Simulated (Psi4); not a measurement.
# CH3Cl2Pb− (SMILES [CH3][Pb-]([Cl])[Cl]): B97-3c/def2-mTZVP (density fitting, core potential)

Aim: the energy difference between two shapes of CH3Cl2Pb− at B97-3c/def2-mTZVP (density fitting, core potential), from 2 runs. 

The results are computed with Psi4 1.11.

6 further runs of the same task are left out: 3 that didn't finish, 3 set aside as unsound or not needed.

### Step 1. Starting point

CH3Cl2Pb− has 7 atoms, charge -1, and is taken as a singlet. SMILES: `[CH3][Pb-]([Cl])[Cl]`. Geometry: a GFN2-xTB relaxation, a rough one for these elements and not checked as a minimum.

Bond lengths: C1–Pb2 2.401 Å, Pb2–Cl3 2.608 Å, Pb2–Cl4 2.609 Å, C1–H5 1.091 Å, C1–H6 1.085 Å, C1–H7 1.085 Å. Angles: C1–Pb2–Cl3 96.4°, C1–Pb2–Cl4 96.3°, Cl3–Pb2–Cl4 107.3°, Pb2–C1–H5 109.8°, Pb2–C1–H6 112.2°, Pb2–C1–H7 112.6°, H5–C1–H6 107.4°, H5–C1–H7 107.3°, H6–C1–H7 107.3°.

### Step 2. Energy and one-electron properties at B97-3c/def2-mTZVP (density fitting, core potential)

The input, ch3cl2pb.xyz:

```xyz
7
CH3Cl2Pb
C     -1.033460    -0.001700    -0.010310
Pb     1.161720     0.001720    -0.982990
Cl     2.046150    -2.096670     0.289000
Cl     2.035410     2.105320     0.288230
H     -1.782520    -0.144760    -0.789970
H     -1.261030     0.933400     0.491200
H     -1.166290    -0.797300     0.714840
```

The input, run.py:

```python
import psi4

psi4.set_memory('1600 MB')
psi4.set_num_threads(1)
psi4.set_output_file('psi4.out', False)

with open('ch3cl2pb.xyz') as f:
    atoms = ''.join(f.readlines()[2:])
mol = psi4.geometry('-1 1\n' + atoms + 'no_reorient\nno_com')

psi4.set_options({
    'reference': 'rks',
    'scf_type': 'df',
})

result, w = psi4.energy('b97-3c', molecule=mol, return_wfn=True)
psi4.oeprop(w, 'NO_OCCUPATIONS', 'ESP_AT_NUCLEI', 'MULTIPOLE(3)', 'DIPOLE', 'WIBERG_LOWDIN_INDICES', title='B97-3C')
print('E =', round(result, 9))
```

Launch:

```
$ python run.py
```

psi4.out:

```text
[...]
    !!!  WARNING: ECP capability is in beta. Please check occupations closely.  !!!
[...]
  Running in c1 symmetry.
[...]
  Nuclear repulsion =  280.760176860562240
[...]
  Multiplicity = 1
[...]
  Nalpha       = 33
  Nbeta        = 33
[...]
    Number of basis functions: 108
[...]
 WARNING: Atomic UHF is not converging! Try casting from a smaller basis or call Rob at CCMST.
   -------------------------
[...]
   @DF-RKS iter   1: -1152.84269932757024   -1.00317e+00   1.12119e-02 DIIS/ADIIS
[...]
   @DF-RKS iter  10: -1153.60264341290440   -4.32162e-08   3.79589e-07 DIIS
[...]
    Orbital Energies [Eh]
    ---------------------
    Doubly Occupied:
       1A   -100.415194     2A   -100.415113     3A     -9.716353
       4A     -9.001343     5A     -9.001259     6A     -6.832065
       7A     -6.831983     8A     -6.827965     9A     -6.827880
      10A     -6.827447    11A     -6.827364    12A     -5.163012
      13A     -3.035408    14A     -3.034602    15A     -3.027634
      16A     -0.624065    17A     -0.618817    18A     -0.614233
      19A     -0.611889    20A     -0.611257    21A     -0.521865
      22A     -0.512846    23A     -0.454348    24A     -0.282576
      25A     -0.195557    26A     -0.192156    27A     -0.121291
      28A     -0.102844    29A     -0.092717    30A     -0.081673
      31A     -0.080941    32A     -0.078903    33A     -0.032801
[...]
  @DF-RKS Final Energy: -1153.60264341290440
   => Energetics <=
    Nuclear Repulsion Energy =            280.7601768605622397
    One-Electron Energy =               -2234.3076736473331039
    Two-Electron Energy =                 879.5559192325500817
    DFT Exchange-Correlation Energy =     -79.5821940585175440
    Empirical Dispersion Energy =          -0.0288718001658937
    VV10 Nonlocal Energy =                  0.0000000000000000
    Total Energy =                      -1153.6026434129043992
[...]
 Multipole Moments:
 ------------------------------------------------------------------------------------
     Multipole            Electronic (a.u.)      Nuclear  (a.u.)        Total (a.u.)
 ------------------------------------------------------------------------------------
 L = 1.  Multiply by 2.5417464519 to convert [e a0] to [Debye]
 Dipole X            :       -162.8601217          159.7456548           -3.1144670
 Dipole Y            :         -0.3219167            0.3137512           -0.0081655
 Dipole Z            :         20.9567800          -21.6537292           -0.6969492
 Magnitude           :                                                    3.1915058
[...]
```

On the terminal:

```text
E = -1153.602643413
```

Wall time 6.6 s (1 thread of Intel Xeon 6975P-C (Granite Rapids), shared host); peak memory 0.62 GiB.

### Step 3. The distorted shape, same level

The input, calc.dat:

```
memory 1600 MB

molecule molecule1 {
  -1 1
  C     -1.000891     0.015369    -0.066785
  Pb     1.273284     0.070280    -1.094152
  Cl     2.218119    -2.170105     0.185943
  Cl     2.212513     2.110023     0.443546
  H     -1.696748    -0.165108    -0.670052
  H     -1.246381     1.079499     0.573877
  H     -1.070807    -0.821136     0.757350
  no_reorient
  no_com
}

set globals {
  reference rks
  scf_type  df
}

e, wfn = energy('b97-3c', return_wfn=True)
oeprop(wfn, 'NO_OCCUPATIONS', 'ESP_AT_NUCLEI', 'MULTIPOLE(3)', 'DIPOLE', 'WIBERG_LOWDIN_INDICES', title='B97-3C')
```

Launch:

```
$ psi4 -i calc.dat -o calc.out -n 1
```

calc.out:

```text
[...]
    !!!  WARNING: ECP capability is in beta. Please check occupations closely.  !!!
[...]
  Running in c1 symmetry.
[...]
  Nuclear repulsion =  269.768279832203518
[...]
  Multiplicity = 1
[...]
  Nalpha       = 33
  Nbeta        = 33
[...]
    Number of basis functions: 108
[...]
 WARNING: Atomic UHF is not converging! Try casting from a smaller basis or call Rob at CCMST.
   -------------------------
[...]
   @DF-RKS iter   1: -1152.83670603979363   -1.06210e+00   1.09045e-02 DIIS/ADIIS
[...]
   @DF-RKS iter  10: -1153.56356573885887   -4.36373e-08   8.83000e-07 DIIS
[...]
    Orbital Energies [Eh]
    ---------------------
    Doubly Occupied:
       1A   -100.414839     2A   -100.412884     3A     -9.731520
       4A     -9.000283     5A     -8.998273     6A     -6.831209
       7A     -6.829149     8A     -6.826881     9A     -6.826411
      10A     -6.824880    11A     -6.824460    12A     -5.179555
      13A     -3.051639    14A     -3.050987    15A     -3.044235
      16A     -0.636325    17A     -0.633520    18A     -0.627976
      19A     -0.627211    20A     -0.626838    21A     -0.515701
      22A     -0.509344    23A     -0.456955    24A     -0.291064
      25A     -0.204839    26A     -0.166927    27A     -0.114312
      28A     -0.100797    29A     -0.087781    30A     -0.079237
      31A     -0.077642    32A     -0.076543    33A     -0.043828
[...]
  @DF-RKS Final Energy: -1153.56356573885887
   => Energetics <=
    Nuclear Repulsion Energy =            269.7682798322035183
    One-Electron Energy =               -2212.0755318650008121
    Two-Electron Energy =                 868.2816097136021654
    DFT Exchange-Correlation Energy =     -79.5110491336394318
    Empirical Dispersion Energy =          -0.0268742860241046
    VV10 Nonlocal Energy =                  0.0000000000000000
    Total Energy =                      -1153.5635657388588697
[...]
 Multipole Moments:
 ------------------------------------------------------------------------------------
     Multipole            Electronic (a.u.)      Nuclear  (a.u.)        Total (a.u.)
 ------------------------------------------------------------------------------------
 L = 1.  Multiply by 2.5417464519 to convert [e a0] to [Debye]
 Dipole X            :       -179.7844674          176.3373557           -3.4471118
 Dipole Y            :         -1.2854052            1.3421496            0.0567445
 Dipole Z            :         23.7157956          -24.7734894           -1.0576937
 Magnitude           :                                                    3.6061774
[...]
```

It took 6.3 s on 1 thread of Intel Xeon 6975P-C (Granite Rapids), shared host; peak memory 0.62 GiB.

### Step 4. Results

At B97-3c/def2-mTZVP (density fitting, core potential):

| quantity | value |
| --- | --- |
| first shape: total energy | -1153.60264 Eh |
| first shape: HOMO energy | -0.89 eV |
| first shape: LUMO energy | 2.60 eV |
| first shape: HOMO–LUMO gap (to an unbound level, set by the basis) | 3.49 eV |
| distorted shape: total energy | -1153.56357 Eh |
| distorted shape: HOMO energy | -1.19 eV |
| distorted shape: LUMO energy | 2.11 eV |
| distorted shape: HOMO–LUMO gap (to an unbound level, set by the basis) | 3.31 eV |
| energy change with the atoms displaced | 1.063 eV |

What this shows: With the atoms displaced the energy rises by 1.06 eV (25 kcal/mol). The first shape isn't relaxed at this level, so the change isn't measured from a minimum.
